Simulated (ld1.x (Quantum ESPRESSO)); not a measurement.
**A PAW potential for Si, from input to tests**

Do these settings give a usable potential? It is generated, then checked for transferability, scattering, ghosts and hardness.

Program: ld1.x (Quantum ESPRESSO) 7.5. Reference atom: Wu–Cohen, scalar-relativistic, spherical and spin-unpolarised. All values are calculated.

**1. Settings**

Typed settings, in words:

| Item | Value |
| --- | --- |
| element | silicon (Si, Z = 14) |
| type | PAW |
| frozen core | [Ne] |
| valence charge | 4 |
| reference configuration | 3s1 3p3 |
| partial waves | 3s (bound): rcut 1.15, rcutus 1.55 bohr; 3s channel at 0.1 Ry: rcut 1.15, rcutus 1.55 bohr; 3p (bound): rcut 1.50, rcutus 2.10 bohr; 3p channel at -0.05 Ry: rcut 1.50, rcutus 2.10 bohr |
| local potential | all-electron potential smoothed inside 1.15 bohr (lloc = -1) |
| core correction | Bessel-smoothed model core inside 0.75 bohr |
| augmentation charge | PSQ, inside the norm-conserving radii |

An earlier all-electron run gives the scale for the radii.

All-electron outer shells of the reference configuration (Wu–Cohen, scalar-relativistic, ld1.x):

```
shell  level (eV)  outermost node (bohr)  outermost maximum (bohr)
   2s     -140.89                   0.15                      0.45
   2p      -97.20                      –                      0.39
   3s      -11.52                   0.72                      1.77
   3p       -4.64                   0.71                      2.11
```

**2. The generation run**

Input file Si.in:

```
 &input
   title='Si', zed=14., rel=1, dft='WC', iswitch=3,
   config='[Ne] 3s1 3p3',
   nld=2, rlderiv=2.30, eminld=-3.0, emaxld=5.0, deld=0.02
 /
 &inputp
   pseudotype=3, lpaw=.true., tm=.true., lloc=-1, rcloc=1.15,
   nlcc=.true., new_core_ps=.true., rcore=0.75,
   which_augfun='PSQ', rmatch_augfun_nc=.true.,
   file_pseudopw='Si.UPF', file_wfcaegen='ae.wfc', file_wfcncgen='nc.wfc', file_beta='beta', file_chi='chi', file_wfcusgen='us.wfc'
 /
4
3S  1  0   1.00   0.00  1.15  1.55  0.0
3S  1  0   0.00   0.10  1.15  1.55  0.0
3P  2  1   3.00   0.00  1.50  2.10  0.0
3P  2  1   0.00  -0.05  1.50  2.10  0.0
 &test
   configts(1)='3s1 3p3'
 /
```

Launch:

```sh
$ ld1.x < Si.in > Si.out
```

What the program wrote to Si.out (without the banner and most projector matrices):

```text
     Program LD1 v.7.5
     --------------------------- All-electron run ----------------------------

     Si
     scalar relativistic calculation

     atomic number is 14.00
     dft =WC   lsd =0 sic =0 latt =0  beta=0.20 tr2=1.0E-14
     Exchange-correlation= WC
                           (   1   4  11   4   0   0   0)
     mesh =1141 r(mesh) = 100.57892 a.u. xmin = -7.00 dx = 0.01250
     1 Ry =  13.60569312 eV, c = 137.03599908

     n l     nl                  e(Ry)          e(Ha)          e(eV)
     1 0     1S 1( 2.00)      -131.2945       -65.6472     -1786.3523
     2 0     2S 1( 2.00)       -10.3549        -5.1774      -140.8850
     2 1     2P 1( 6.00)        -7.1441        -3.5720       -97.1998
     3 0     3S 1( 1.00)        -0.8470        -0.4235       -11.5242
     3 1     3P 1( 3.00)        -0.3412        -0.1706        -4.6420

     final scf error:  5.9E-15 reached in  23 iterations

     Etot =    -578.712675 Ry,    -289.356337 Ha,   -7873.787056 eV

     Ekin =     580.138366 Ry,     290.069183 Ha,    7893.184581 eV
     Encl =   -1381.024217 Ry,    -690.512109 Ha,  -18789.791698 eV
     Eh   =     262.904869 Ry,     131.452434 Ha,    3577.002962 eV
     Exc  =     -40.731692 Ry,     -20.365846 Ha,    -554.182901 eV

     normalization and overlap integrals

     s(1S/1S) =  1.000000  <r> =   0.1114  <r2> =    0.0167  r(max) =   0.0723
     s(2S/2S) =  1.000000  <r> =   0.5684  <r2> =    0.3862  r(max) =   0.4543
     s(2P/2P) =  1.000000  <r> =   0.5373  <r2> =    0.3643  r(max) =   0.3861
     s(3S/3S) =  1.000000  <r> =   2.1351  <r2> =    5.3038  r(max) =   1.7744
     s(3P/3P) =  1.000000  <r> =   2.6995  <r2> =    8.7222  r(max) =   2.1137

     ------------------------ End of All-electron run ------------------------

     --------------------- Generating PAW atomic setup --------------------

      Generating local potential from pseudized AE potential:
      Matching radius rcloc =   1.1500

      Local pseudo, rcloc= 1.146 Estimated cut-off energy=    18.39 Ry

      Computing core charge for nlcc:

       r > 0.76 : true rho core
      Core charge pseudized with two Bessel functions
      Integrated core pseudo-charge :   7.63
      Wfc-us  3S rcutus= 1.546  Estimated cut-off energy=    17.74 Ry
      Wfc-us  3S rcutus= 1.546  Estimated cut-off energy=    19.01 Ry
      Wfc-us  3P rcutus= 2.087  Estimated cut-off energy=    17.13 Ry
      Wfc-us  3P rcutus= 2.087  Estimated cut-off energy=    17.66 Ry

     Required augmentation: PSQ   radius:    2.100000

     Q pseudized with Bessel functions
     Expected ecutrho=     141.5993 due to l1=  0   l2=  1

     Estimated PAW energy =  -45.359747 Ryd

     The PAW screened D coefficients
     0.74679     0.82689     0.00000     0.00000
     0.82689     0.91473     0.00000     0.00000
     0.00000     0.00000     0.38131     0.34330
     0.00000     0.00000     0.34330     0.30940

     The PAW descreened D coefficients (US)
     1.00148     1.04485     0.00000     0.00000
     1.04485     1.09034     0.00000     0.00000
     0.00000     0.00000     0.35316     0.31230
     0.00000     0.00000     0.31230     0.27644

     ------------------- End of pseudopotential generation -------------------

     [... the all-electron block is printed once more ...]


     Computing logarithmic derivative in   2.29266
     Computing logarithmic derivative in   2.29266
     Computing the partial wave expansion
     R is outside the sphere for l=    0 j= 0.00
     R is outside the sphere for l=    0 j= 0.00
     R is outside the sphere for l=    1 j= 0.00
     R is outside the sphere for l=    1 j= 0.00

     ---------------------- Testing the pseudopotential ----------------------

     Si
     scalar relativistic calculation

     atomic number is 14.00   valence charge is  4.00
     dft = SLA  PW   WCX  PBC   lsd =0 sic =0 latt =0  beta=0.20 tr2=1.0E-14
     mesh =1141 r(mesh) = 100.57892 xmin = -7.00 dx = 0.01250

     n l     nl             e AE (Ry)        e PS (Ry)    De AE-PS (Ry)
     1 0     3S   1( 1.00)       -0.84702       -0.84702        0.00000
     2 1     3P   1( 3.00)       -0.34118       -0.34119        0.00000

     eps = 1.2E-15  iter =  3

     Etot =    -578.712675 Ry,    -289.356337 Ha,   -7873.787056 eV
     Etotps =   -45.359754 Ry,     -22.679877 Ha,    -617.150892 eV

     Ekin =       9.770702 Ry,       4.885351 Ha,     132.937170 eV
     Encl =     -20.089232 Ry,     -10.044616 Ha,    -273.327931 eV
     Ehrt =       5.690468 Ry,       2.845234 Ha,      77.422756 eV
     Ecxc =     -40.731691 Ry,     -20.365845 Ha,    -554.182888 eV
     (Ecc =     -18.389626 Ry,      -9.194813 Ha,    -250.203604 eV)

     ---------------------- End of pseudopotential test ----------------------
```

Run time: 3 s. Hardware: 1 thread, shared host. This counts the later configuration tests of the new file too.

All-electron and pseudo partial waves u(r) = r·R(r), from the program's wave files:

```csv
r (bohr),3p AE,3p PS,3s AE,3s PS
0.105,-0.1126,0.0058,0.1141,0.0235
0.210,-0.2309,0.0230,-0.1567,0.0496
0.315,-0.2692,0.0506,-0.3195,0.0806
0.420,-0.2404,0.0875,-0.3376,0.1182
0.525,-0.1703,0.1317,-0.2575,0.1635
0.630,-0.0793,0.1814,-0.1263,0.2167
0.735,0.0190,0.2345,0.0233,0.2770
0.840,0.1164,0.2887,0.1713,0.3427
0.945,0.2078,0.3422,0.3064,0.4116
1.050,0.2907,0.3932,0.4231,0.4807
1.155,0.3640,0.4404,0.5198,0.5469
1.260,0.4276,0.4828,0.5969,0.6071
1.365,0.4816,0.5199,0.6559,0.6583
1.470,0.5264,0.5514,0.6981,0.6983
1.575,0.5624,0.5774,0.7254,0.7254
1.680,0.5903,0.5982,0.7398,0.7398
1.785,0.6107,0.6142,0.7433,0.7433
1.890,0.6247,0.6257,0.7378,0.7378
1.995,0.6327,0.6328,0.7249,0.7249
2.100,0.6357,0.6357,0.7063,0.7063
2.205,0.6344,0.6344,0.6832,0.6832
2.310,0.6295,0.6295,0.6569,0.6569
2.415,0.6213,0.6213,0.6283,0.6283
2.520,0.6106,0.6106,0.5981,0.5981
2.625,0.5978,0.5978,0.5672,0.5672
2.730,0.5832,0.5832,0.5359,0.5359
```

**3. Transferability test**

Input file Si.test.in:

```
 &input
   title='Si', zed=14., rel=1, dft='WC', iswitch=2,
   config='[Ne] 3s1 3p3'
 /
 &test
   file_pseudo='Si.UPF', nconf=8,
   configts(1)='3s1 3p3',
   configts(2)='3s2 3p2',
   configts(3)='3s2 3p1',
   configts(4)='3s2 3p0',
   configts(5)='3s2 3p1.5',
   configts(6)='3s0 3p4',
   configts(7)='3s1 3p0',
   configts(8)='3s2 3p2.3'
 /
```

Launch:

```sh
$ ld1.x < Si.test.in > Si.test.out
```

Si.test.out, the pseudopotential blocks:

```text
     ---------------------- Testing the pseudopotential ----------------------

     Si
     scalar relativistic calculation

     atomic number is 14.00   valence charge is  4.00
     dft =SLA  PW   WCX  PBC   lsd =0 sic =0 latt =0  beta=0.20 tr2=1.0E-14
     mesh =1141 r(mesh) = 100.57892 xmin = -7.00 dx = 0.01250

     n l     nl             e AE (Ry)        e PS (Ry)    De AE-PS (Ry)
     1 0     3S   1( 1.00)       -0.84702       -0.84702        0.00000
     2 1     3P   1( 3.00)       -0.34118       -0.34119        0.00000

     eps = 1.2E-15  iter =  3

     Etot =    -578.712675 Ry,    -289.356337 Ha,   -7873.787056 eV
     Etotps =   -45.359754 Ry,     -22.679877 Ha,    -617.150892 eV

     Ekin =       9.770702 Ry,       4.885351 Ha,     132.937170 eV
     Encl =     -20.089232 Ry,     -10.044616 Ha,    -273.327931 eV
     Ehrt =       5.690468 Ry,       2.845234 Ha,      77.422756 eV
     Ecxc =     -40.731691 Ry,     -20.365845 Ha,    -554.182888 eV
     (Ecc =     -18.389626 Ry,      -9.194813 Ha,    -250.203604 eV)

     ---------------------- End of pseudopotential test ----------------------

     ---------------------- Testing the pseudopotential ----------------------

     Si
     [...]
     n l     nl             e AE (Ry)        e PS (Ry)    De AE-PS (Ry)
     1 0     3S   1( 2.00)       -0.79207       -0.79188       -0.00019
     2 1     3P   1( 2.00)       -0.29774       -0.29769       -0.00004

     eps = 1.6E-15  iter =  7

     Etot =    -579.212879 Ry,    -289.606440 Ha,   -7880.592687 eV
     Etotps =   -45.859904 Ry,     -22.929952 Ha,    -623.955786 eV
     dEtot_ae =      -0.500205 Ry
     dEtot_ps =      -0.500150 Ry,   Delta E=      -0.000054 Ry

     [...]
     ---------------------- End of pseudopotential test ----------------------

     ---------------------- Testing the pseudopotential ----------------------

     Si
     [...]
     n l     nl             e AE (Ry)        e PS (Ry)    De AE-PS (Ry)
     1 0     3S   1( 2.00)       -1.39777       -1.39776       -0.00001
     2 1     3P   1( 1.00)       -0.85565       -0.85566        0.00002

     eps = 6.8E-15  iter =  8

     Etot =    -578.645661 Ry,    -289.322831 Ha,   -7872.875297 eV
     Etotps =   -45.292710 Ry,     -22.646355 Ha,    -616.238712 eV
     dEtot_ae =       0.067013 Ry
     dEtot_ps =       0.067044 Ry,   Delta E=      -0.000031 Ry

     [...]
     ---------------------- End of pseudopotential test ----------------------

     ---------------------- Testing the pseudopotential ----------------------

     Si
     [...]
     n l     nl             e AE (Ry)        e PS (Ry)    De AE-PS (Ry)
     1 0     3S   1( 2.00)       -2.09783       -2.09921        0.00138
     2 1     3P   1( 0.00)       -1.50770       -1.50882        0.00112

     eps = 1.2E-16  iter =  6

     Etot =    -577.470417 Ry,    -288.735208 Ha,   -7856.885275 eV
     Etotps =   -44.116993 Ry,     -22.058496 Ha,    -600.242262 eV
     dEtot_ae =       1.242258 Ry
     dEtot_ps =       1.242761 Ry,   Delta E=      -0.000503 Ry

     [...]
     ---------------------- End of pseudopotential test ----------------------

     ---------------------- Testing the pseudopotential ----------------------

     Si
     [...]
     n l     nl             e AE (Ry)        e PS (Ry)    De AE-PS (Ry)
     1 0     3S   1( 2.00)       -1.08051       -1.08033       -0.00018
     2 1     3P   1( 1.50)       -0.56254       -0.56247       -0.00007

     eps = 8.4E-15  iter =  6

     Etot =    -578.999130 Ry,    -289.499565 Ha,   -7877.684487 eV
     Etotps =   -45.646175 Ry,     -22.823088 Ha,    -621.047851 eV
     dEtot_ae =      -0.286456 Ry
     dEtot_ps =      -0.286421 Ry,   Delta E=      -0.000035 Ry

     [...]
     ---------------------- End of pseudopotential test ----------------------

     ---------------------- Testing the pseudopotential ----------------------

     Si
     [...]
     n l     nl             e AE (Ry)        e PS (Ry)    De AE-PS (Ry)
     1 0     3S   1( 0.00)       -0.89599       -0.89611        0.00012
     2 1     3P   1( 4.00)       -0.38008       -0.38012        0.00004

     eps = 6.5E-15  iter =  6

     Etot =    -578.201707 Ry,    -289.100854 Ha,   -7866.834991 eV
     Etotps =   -44.848726 Ry,     -22.424363 Ha,    -610.198007 eV
     dEtot_ae =       0.510967 Ry
     dEtot_ps =       0.511028 Ry,   Delta E=      -0.000060 Ry

     [...]
     ---------------------- End of pseudopotential test ----------------------

     ---------------------- Testing the pseudopotential ----------------------

     Si
     [...]
     n l     nl             e AE (Ry)        e PS (Ry)    De AE-PS (Ry)
     1 0     3S   1( 1.00)       -2.89403       -2.90036        0.00632  !
     2 1     3P   1( 0.00)       -2.25760       -2.26330        0.00570  !

     eps = 7.2E-16  iter =  6

     Etot =    -574.975265 Ry,    -287.487633 Ha,   -7822.937012 eV
     Etotps =   -41.618268 Ry,     -20.809134 Ha,    -566.245383 eV
     dEtot_ae =       3.737409 Ry
     dEtot_ps =       3.741486 Ry,   Delta E=      -0.004077 Ry

     [...]
     ---------------------- End of pseudopotential test ----------------------

     ---------------------- Testing the pseudopotential ----------------------

     Si
     [...]
     n l     nl             e AE (Ry)        e PS (Ry)    De AE-PS (Ry)
     1 0     3S   1( 2.00)       -0.63647       -0.63630       -0.00017
     2 1     3P   1( 2.30)       -0.15562       -0.15560       -0.00001

     eps = 1.6E-15  iter =  6

     Etot =    -579.280522 Ry,    -289.640261 Ha,   -7881.513019 eV
     Etotps =   -45.927542 Ry,     -22.963771 Ha,    -624.876046 eV
     dEtot_ae =      -0.567848 Ry
     dEtot_ps =      -0.567788 Ry,   Delta E=      -0.000060 Ry

     [...]
     ---------------------- End of pseudopotential test ----------------------
```

Energies count from the reference configuration 3s1 3p3; the error is all-electron less pseudo.

| valence configuration | charge | ΔE all-electron (eV) | error AE − PS (meV) |
| --- | --- | --- | --- |
| 3s2 3p2 | 0 | -6.806 | -0.7 |
| 3s2 3p1 | +1 | 0.912 | -0.4 |
| 3s2 3p0 | +2 | 16.902 | -6.8 |
| 3s2 3p1.5 | +0.5 | -3.897 | -0.5 |
| 3s0 3p4 | 0 | 6.952 | -0.8 |
| 3s1 3p0 | +3 | 50.850 | -55 |
| 3s2 3p2.3 | -0.3 | -7.726 | -0.8 |

**4. Logarithmic derivatives**

Taken from the files of the generation run. The phase is arctan(r·u′/u) with u = r·R, unwrapped, with energies in Ry. A pole is an energy at which the radial function vanishes at the test radius. The pseudo phase is shifted by a multiple of π to meet the all-electron one at the reference energy. Levels narrower than the energy grid can be missing from the poles. Where the grid stepped over a known ghost or core level, its pole and its step of π were put in at the level's energy. The last column is the largest difference on the grid between −1 and +1 Ry.

```tsv
channel	radius (bohr)	reference (Ry)	poles AE	poles PS	window around the reference with phases within 0.05 rad (Ry)	largest difference near zero (rad)
s	2.29	-0.85	0.78	-1.45, 0.78	-1.4 to 4.5	0.000
p	2.29	-0.34	1.70	1.69	below 4.2	0.000
```

Phases (rad) along the scan:

```csv
E (Ry),p AE,p PS,s AE,s PS
-3.00,1.272,1.272,1.218,4.359
-2.52,1.232,1.232,1.145,4.287
-2.04,1.172,1.172,1.012,4.153
-1.56,1.072,1.071,0.694,3.839
-1.08,0.870,0.870,-0.206,-0.206
-0.60,0.346,0.346,-1.064,-1.064
-0.12,-0.655,-0.655,-1.366,-1.366
0.36,-1.193,-1.193,-1.500,-1.500
0.84,-1.403,-1.404,-1.580,-1.580
1.32,-1.513,-1.513,-1.639,-1.638
1.80,-1.584,-1.585,-1.689,-1.689
2.28,-1.640,-1.642,-1.741,-1.740
2.76,-1.692,-1.695,-1.800,-1.798
3.24,-1.746,-1.754,-1.880,-1.876
3.72,-1.813,-1.831,-2.005,-1.996
4.20,-1.910,-1.955,-2.243,-2.218
4.68,-2.079,-2.224,-2.791,-2.715
```

**5. Cutoff and ghost test in a Bessel basis**

A separate test, outside the generator: the pseudo-atom's Hamiltonian at the reference potential is diagonalised in spherical Bessel functions j_l(qr) that vanish at 20 bohr, with q² up to the cutoff.

All-electron valence levels (Ry): 3s -0.8470, 3p -0.3412. The lowest levels of each channel (Ry) by cutoff; the last column sums, over occupied levels, occupation times the distance from the level at 400 Ry. A positive value at high cutoff is not a bound level.

```csv
cutoff (Ry),s #1,s #2,p #1,d #1,f #1,Σ f·Δε (mRy)
8,-0.8335,-0.0271,-0.3373,0.0553,0.1103,25.2
10,-0.8398,-0.0275,-0.3397,0.0552,0.1103,11.9
12,-0.8437,-0.0278,-0.3406,0.0551,0.1103,5.3
15,-0.8457,-0.0279,-0.3411,0.0550,0.1103,1.8
18,-0.8468,-0.0280,-0.3412,0.0549,0.1103,0.4
21,-0.8469,-0.0280,-0.3412,0.0549,0.1103,0.2
25,-0.8470,-0.1093,-0.3412,0.0549,0.1103,0.1
400,-1.4475,-0.8470,-0.3412,0.0548,0.1103,0.0
```

The sum stays within 10 mRy from 12 Ry and within 1 mRy from 18 Ry. The sum leaves out empty levels, which can need more. Ghost test: ghost state, bound below the all-electron valence or empty levels of the same l: s at -19.7 eV.

**6. Results**

```
                                                quantity                 value
               cutoffs for 10 and 1 mRy, occupied levels       12 Ry and 18 Ry
                                            bound ghosts        s at -19.69 eV
                            largest test error (AE − PS)  -55 meV, for 3s1 3p0
largest phase difference near zero energy, channels read             0.000 rad
         lowest eigenvalue of the overlap (Bessel basis)             0.508 (s)
               density cutoff estimated by the generator                142 Ry
```

**Reading.** It has a bound ghost (s), a state that the atom doesn't have, and that rules the file out. By total energies transferability is fair: the largest error is 55 meV on 50.9 eV, for 3s1 3p0. That test lies far up in energy; among those under 40 eV, nearer to bonding, the largest error is 6.8 meV. It counts as soft on the atom at that tolerance, with 12 Ry needed at the looser tolerance. The slowest occupied level is 3s: taken alone it needs 18 Ry to come within 1 mRy, against 12 Ry for 3p. Near zero energy the phases of the channels with partial waves agree within 0.001 rad. The pseudo curves have a pole with no partner nearby in the atom's: s at -1.45 Ry.
